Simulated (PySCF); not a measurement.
**ZrO₂: structure of the singlet**

The runs use PySCF 2.14.0; TPSS, basis Zr def2-TZVP with ECP28, O def2-TZVP, scalar-relativistic core potentials, no spin–orbit coupling, density fitting.

## (1) Where the work starts

3 atoms, charge 0, spin multiplicity 1.

Bond lengths: Zr1–O2 2.235 Å, O2–O3 1.445 Å. Angles: Zr1–O2–O3 119.9°.

```xyz
3
charge 0 multiplicity 1
Zr    0.0000    0.0000    0.0000
O     0.0000    0.0000    2.2351
O     1.2528    0.0000    2.9551
```

## (2) The SCF at the typed geometry

One driver script runs all steps and calls PySCF; scf.py shows how it sets up the SCF of each step. The optimiser is the driver's own. The state is first sought with PBE. After this first run the driver tries any further starts and a stability analysis.

scf.py reads:

```python
from pyscf import gto, scf, dft
mol = gto.M(atom='''
Zr     0.000000     0.000000     0.000000
O      0.000000     0.000000     2.235100
O      1.252800     0.000000     2.955100''',
    basis={'Zr': 'def2-TZVP', 'O': 'def2-TZVP'},
    ecp={'Zr': 'def2-TZVP'},
    charge=0, spin=0)
mf = dft.RKS(mol, xc='PBE')
mf.grids.atom_grid = (50, 194)
aux = {'Zr': 'def2-universal-JKFIT', 'O': 'def2-universal-JKFIT'}
mf = mf.density_fit(auxbasis=aux)
mf.conv_tol = 1e-08
mf.diis_space = 10
mf.max_cycle = 60
mf.init_guess = 'minao'
mf.verbose = 4
mf.kernel()
```

Started as:

```sh
OMP_NUM_THREADS=2 python axn.py task.json out
```

**Question.** How long does this step take on 2 threads of Intel Xeon 6975P-C (Granite Rapids), shared host?

About 28 s, with a peak of 0.38 GiB.
